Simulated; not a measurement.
**CmSe (CrB type): which electronic and magnetic state is lowest**

Open shells can converge to different states. Which start takes CmSe (CrB type) lowest in energy? The start comes from a prototype table, not from a measured structure.

Program: an electronic-structure code. Level of theory: DFT PBE, scalar-relativistic, plane waves, PAW. These are calculated values, not measurements.

### Step 1. The structure to begin with

Symmetry: Cmcm, No. 63, orthorhombic system. Conventional cell: a = 4.045 Å, b = 12.397 Å, c = 4.188 Å, α = 90.00°, β = 90.00°, γ = 90.00°. Cm (site symmetry m2m) has 5 Se at 2.92 Å as nearest neighbours. Around Se (site symmetry m2m) lie 5 Cm at 2.92 Å.

Structure file:

```
Cm Se
1.0
     2.02264   -6.19847    0.00000
     2.02264    6.19847    0.00000
     0.00000    0.00000    4.18797
Cm Se
2 2
Direct
  0.85810 0.14190 0.25000
  0.14190 0.85810 0.75000
  0.62253 0.37747 0.25000
  0.37747 0.62253 0.75000
```

An earlier run at PBE left this cell at 26.253 Å³/atom and 0.01 GPa (10×10×8 mesh), a metal on this mesh, moments in the atoms' spheres Cm 6.53 μB.

### Step 2. No spin polarisation

Contents of input.yaml:

```yaml
crystal:
  lattice:
    - [2.0226424974, -6.1984658869, 0.0]
    - [2.0226424974, 6.1984658869, 0.0]
    - [0.0, 0.0, 4.1879682248]
  atoms:
    - { symbol: Cm, position: [0.8581037779, 0.1418962221, 0.25] }
    - { symbol: Cm, position: [0.1418962221, 0.8581037779, 0.75] }
    - { symbol: Se, position: [0.6225304001, 0.3774695999, 0.25] }
    - { symbol: Se, position: [0.3774695999, 0.6225304001, 0.75] }
basis:
  ecutwfc: 420
  ecutrho_ratio: 4
kpoints:
  mp_grid: { grid: [10, 10, 8] }
hamiltonian:
  xc: pbe
scf:
  occupations: { method: gaussian, width: 0.05 }
output:
  forces: true
  stress: true
  eigenvalues: true
```

What it wrote:

```text
Warning: RAYON_NUM_THREADS=2 ignored (pool sized by the plan → 2); use --threads N
band count auto-derived: 46 (N_el = 68.0; filled up to band 34; 41 by the electrons, moments and atoms)
Engine: dft, aarch64-unknown-linux-gnu
Pseudopotentials: kind: paw
Pseudopotential: Cm, paw, valence charge 18, recommended cutoff 420 eV (normal), Cm.paw
Pseudopotential: Se, paw, valence charge 16, recommended cutoff 420 eV (normal), Se.paw
Functional definition: PBE
  parameter kappa = 0.804
  parameter beta = 0.06672455060314922
  exchange = pbe_x(kappa = kappa, mu = beta*pi^2/3)
  correlation = pbe_c(beta = beta)
Crystal: 4 atoms, lattice volume = 105.011 Å³
Basis set: ecut = 420 eV, 2027 PW (Γ), exchange–correlation on 90×90×60 points (8 copies of the dense FFT grid, shifted against one another)
Bands: 46, of which v1, the nominal top of the filled ones, is band 34 counted from 1 (33 counted from 0)
Symmetry: 8 space group operations
Space group: Cmcm (ITA 63), of the structure as read, at distance tolerance 4.7e-5 Å
k-points: 155 of 800
Non-local potential: Cm, projectors of the file, l = 0: 3, l = 1: 2, l = 2: 2, l = 3: 3
Non-local potential: Se, projectors of the file, l = 0: 2, l = 1: 2, l = 2: 3, l = 3: 1
PAW form: soft (Blöchl's): semilocal exchange-correlation on the pseudo side does not see the compensation charge
PAW one-centre angular grid: Cm, 590 points (default); XC on 64 Gauss nodes
PAW one-centre angular grid: Se, 590 points (default); XC on 64 Gauss nodes
Initial density: superposition of atomic densities (neutral atoms: chi_scale 0, normalization atom), corrected by the library's trained network
Initial wavefunctions: pseudopotential atomic-orbital guess
Functional: x = pbe(κ = 0.804, μ = 0.2195149727645171), c = pbe(β = 0.06672455060314922)
SCF iter   1: F=—  HF=-43323.187501 eV  |F-HF|=—  |Δ(HF+E_count)|=         —  Δρ=1.59e-2  dr2=1.19e-1  ethr=1.77e-3  ⟨swp⟩=6.0  Hψ=26281  notcnv=0  defer=48
preconditioner: auto → Kerker (q_TF=auto, 2.538 Å⁻¹)  [metal: Δε(μ)=0.001 eV  Ē_g=9.100 eV  σ=0.050 eV  W_gap=0.01  n_scr=30 (ndim 8)  ℏωp=24.0 eV  f_vac=0.000  D(μ)=67.47/eV (n_scr^D=2208)]
SCF iter   2: F=—  HF=-43323.330789 eV  |F-HF|=—  |Δ(HF+E_count)|=   1.43e-1  Δρ=5.34e-2  dr2=1.31e0  ethr=1.76e-4  ⟨swp⟩=2.0  Hψ=9393  notcnv=0  defer=291
SCF iter   3: F=—  HF=-43323.247154 eV  |F-HF|=—  |Δ(HF+E_count)|=   8.36e-2  Δρ=3.61e-2  dr2=6.16e-1  ethr=1.76e-4  ⟨swp⟩=2.0  Hψ=13640  notcnv=0  defer=291
SCF iter   4: F=—  HF=-43323.199972 eV  |F-HF|=—  |Δ(HF+E_count)|=   4.72e-2  Δρ=1.53e-2  dr2=1.08e-1  ethr=1.76e-4  ⟨swp⟩=1.0  Hψ=6820  notcnv=0  defer=291
SCF iter   5: F=—  HF=-43323.201297 eV  |F-HF|=—  |Δ(HF+E_count)|=   1.32e-3  Δρ=9.73e-3  dr2=4.09e-2  ethr=1.59e-4  ⟨swp⟩=1.1  Hψ=6837  notcnv=0  defer=291
SCF iter   6: F=—  HF=-43323.204256 eV  |F-HF|=—  |Δ(HF+E_count)|=   2.96e-3  Δρ=2.58e-3  dr2=2.35e-3  ethr=6.02e-5  ⟨swp⟩=1.9  Hψ=7086  notcnv=0  defer=291
SCF iter   7: F=—  HF=-43323.204716 eV  |F-HF|=—  |Δ(HF+E_count)|=   4.60e-4  Δρ=1.95e-3  dr2=1.23e-3  ethr=3.46e-6  ⟨swp⟩=1.0  Hψ=6842  notcnv=0  defer=291
SCF iter   8: F=—  HF=-43323.205445 eV  |F-HF|=—  |Δ(HF+E_count)|=   7.30e-4  Δρ=7.20e-4  dr2=1.73e-4  ethr=1.81e-6  ⟨swp⟩=2.2  Hψ=10140  notcnv=0  defer=291
SCF iter   9: F=—  HF=-43323.205502 eV  |F-HF|=—  |Δ(HF+E_count)|=   5.68e-5  Δρ=4.38e-4  dr2=5.42e-5  ethr=2.54e-7  ⟨swp⟩=1.2  Hψ=6924  notcnv=0  defer=294
SCF iter  10: F=—  HF=-43323.205500 eV  |F-HF|=—  |Δ(HF+E_count)|=   1.70e-6  Δρ=1.73e-4  dr2=1.28e-5  ethr=7.98e-8  ⟨swp⟩=1.0  Hψ=6965  notcnv=0  defer=304
SCF iter  11: F=—  HF=-43323.205505 eV  |F-HF|=—  |Δ(HF+E_count)|=   4.99e-6  Δρ=1.15e-4  dr2=4.03e-6  ethr=1.88e-8  ⟨swp⟩=1.2  Hψ=7374  notcnv=0  defer=304
SCF iter  12: F=—  HF=-43323.205505 eV  |F-HF|=—  |Δ(HF+E_count)|=   6.79e-7  Δρ=5.01e-5  dr2=7.68e-7  ethr=5.93e-9  ⟨swp⟩=1.0  Hψ=6832  notcnv=0  defer=304
SCF iter  13: F=—  HF=-43323.205505 eV  |F-HF|=—  |Δ(HF+E_count)|=   6.39e-7  Δρ=1.06e-4  dr2=5.42e-6  ethr=1.13e-9  ⟨swp⟩=2.2  Hψ=10416  notcnv=0  defer=305  recentre
SCF iter  14: F=—  HF=-43323.205505 eV  |F-HF|=—  |Δ(HF+E_count)|=   3.67e-7  Δρ=6.59e-5  dr2=1.86e-6  ethr=1.13e-9  ⟨swp⟩=1.1  Hψ=6843  notcnv=0  defer=305
SCF iter  15: F=—  HF=-43323.205506 eV  |F-HF|=—  |Δ(HF+E_count)|=   6.87e-7  Δρ=1.33e-4  dr2=8.08e-6  ethr=1.13e-9  ⟨swp⟩=1.0  Hψ=6826  notcnv=0  defer=305  recentre
SCF iter  16: F=-43323.205505 eV  HF=-43323.205505 eV  |F-HF|=8.64e-8  |Δ(HF+E_count)|=   7.21e-7  Δρ=1.37e-5  dr2=9.03e-8  ethr=1.47e-10  ⟨swp⟩=7.3  Hψ=26279  notcnv=0
SCF 1 converged in 16 iterations: F = -43323.205505 eV  dr2 = 9.03e-8
SCF converged after 16 iterations
Free energy (F): -43323.205505 eV
Harris-Foulkes:  -43323.205505 eV  (|F-HF|=8.64e-8)
Internal energy: -43323.125779 eV  (E = F + TS)
E sigma→0 (E₀):  -43323.165642 eV
Entropy (-TS):   -0.079726 eV (-19.931 meV/atom)
Fermi energy:    13.057122 eV
--- Per-component energies (eV) ---
  E_band       = -601.108725
  E_kinetic    = 959.368374
  E_local      = -8222.617730  (includes V_loc(G=0)·N_el)
  E_nonlocal   = 389.625632
  E_hartree    = 3687.889657
  E_xc         = -558.182493
  E_vxc        = -578.095232  (∫ρ·V_xc dr)
  E_paw        = -31639.244868  (= ΣΔE_a)
  E_vpaw       = -525.159654  (= ΣTr[D̂ρ^β])
  E_aug_tail   = -0.001179  (compensation charges beyond the density's cutoff)
  E_ewald      = -7939.963172
  E_smearing   = -0.079726  (= −TS)
  E_closure    = -0.000000  (closes the sum)
  Σ components = -43323.205505   (vs F -43323.205505, Δ=0.00e0)
--- Forces (eV/Å), atoms counted from 1 ---
  atom   1  Cm     0.00000000    -0.08204468     0.00000000
  atom   2  Cm     0.00000000     0.08204468     0.00000000
  atom   3  Se     0.00000000    -0.34164752     0.00000000
  atom   4  Se     0.00000000     0.34164752     0.00000000
  max |Σ_I F_I| component: 0.00e0 eV/Å
--- Stress (GPa, compression-positive) ---
       -6.050203       0.000000       0.000000
        0.000000      -4.660533       0.000000
        0.000000       0.000000      -5.646346
  P = ⅓ Tr σ = -5.4524 GPa (-54.524 kbar)
--- Band table (eV; the first three rows and the last of 155) ---
  k-point 0: bands = ["-35.9979", "-35.9861", "-34.8869", "-34.8850", "-34.8798", "-34.8797", "-34.8735", "-34.8735", "-34.8733", "-34.8727", "-34.8630", "-34.8630", "-6.9047", "-6.6998", "-6.6185", "-6.5465", "-6.5371", "-6.5267", "-0.7969", "-0.1339", "9.1053", "10.2757", "10.3448", "10.6113", "10.6469", "10.7086", "12.5346", "12.6597", "12.9546", "12.9585", "12.9600", "13.0406", "13.0569", "13.0572", "13.0707", "13.1365", "13.5384", "13.6388", "13.6615", "13.6782", "13.8156", "13.9914", "14.1403", "14.5621", "16.0369", "16.0533"]
  k-point 1: bands = ["-35.9969", "-35.9860", "-34.8869", "-34.8852", "-34.8798", "-34.8797", "-34.8735", "-34.8735", "-34.8733", "-34.8728", "-34.8630", "-34.8630", "-6.8941", "-6.7566", "-6.6092", "-6.5907", "-6.5422", "-6.5242", "-0.6605", "-0.0423", "9.1418", "9.7950", "10.1278", "10.2141", "10.4918", "10.6353", "12.5982", "12.7191", "12.9218", "12.9339", "12.9632", "13.0052", "13.0222", "13.0844", "13.1064", "13.1244", "13.3971", "13.4811", "13.5419", "13.6021", "13.8186", "13.9342", "14.7777", "14.9246", "16.5188", "16.5285"]
  k-point 2: bands = ["-35.9946", "-35.9862", "-34.8870", "-34.8857", "-34.8798", "-34.8797", "-34.8736", "-34.8735", "-34.8732", "-34.8728", "-34.8630", "-34.8630", "-6.8830", "-6.8701", "-6.6944", "-6.5851", "-6.5561", "-6.5197", "-0.3158", "0.1717", "8.9286", "9.1589", "9.2970", "9.9228", "10.1302", "10.3739", "12.6827", "12.7705", "12.8799", "12.8953", "12.9481", "12.9541", "12.9748", "13.1112", "13.1259", "13.1305", "13.2361", "13.2481", "13.3242", "13.3317", "14.2256", "14.6625", "15.1970", "15.8399", "16.8097", "17.4031"]
  k-point 154: bands = ["-35.9888", "-35.9888", "-34.8868", "-34.8868", "-34.8797", "-34.8797", "-34.8736", "-34.8736", "-34.8730", "-34.8730", "-34.8629", "-34.8629", "-7.0795", "-7.0795", "-6.5648", "-6.5648", "-6.5323", "-6.5323", "0.4230", "0.4230", "7.4962", "7.4962", "9.6579", "9.6579", "9.9052", "9.9052", "12.7978", "12.7978", "12.8170", "12.8170", "12.9152", "12.9152", "13.0410", "13.0410", "13.0417", "13.0417", "13.1790", "13.1790", "13.1979", "13.1979", "16.5013", "16.5013", "16.7058", "16.7058", "16.8010", "16.8010"]
```

Wall time 65 s (2 threads of an Arm CPU, shared host); peak memory 0.78 GiB.

In short: volume 26.253 Å³/atom, pressure -5.45 GPa, metallic.

### Step 3. The magnetic starts side by side

Energies have the smearing extrapolated to zero.

| start | from the base state (meV/atom) | gap (eV) | pressure (GPa) | moments in spheres (μB) |
| --- | --- | --- | --- | --- |
| ferromagnetic | 0.0 | metal | 0.01 | Cm 6.53 |
| no spin polarisation | 2357.4 | metal | -5.45 | none |

### Step 4. Summary of results

| quantity | value |
| --- | --- |
| lowest magnetic start | ferromagnetic |
| next in this table | 2357.4 meV/atom higher |

The lowest state comes from the start «ferromagnetic»; the next lies 2357.4 meV/atom higher and is the one without spin polarisation. No antiferromagnetic order was run. Only a few orders and starts were tried, so a lower state isn't excluded. For elements this heavy, spin–orbit coupling would shift levels and gaps; it isn't included here. No dispersion term is included, so distances between weakly bound layers or units are the least certain numbers.
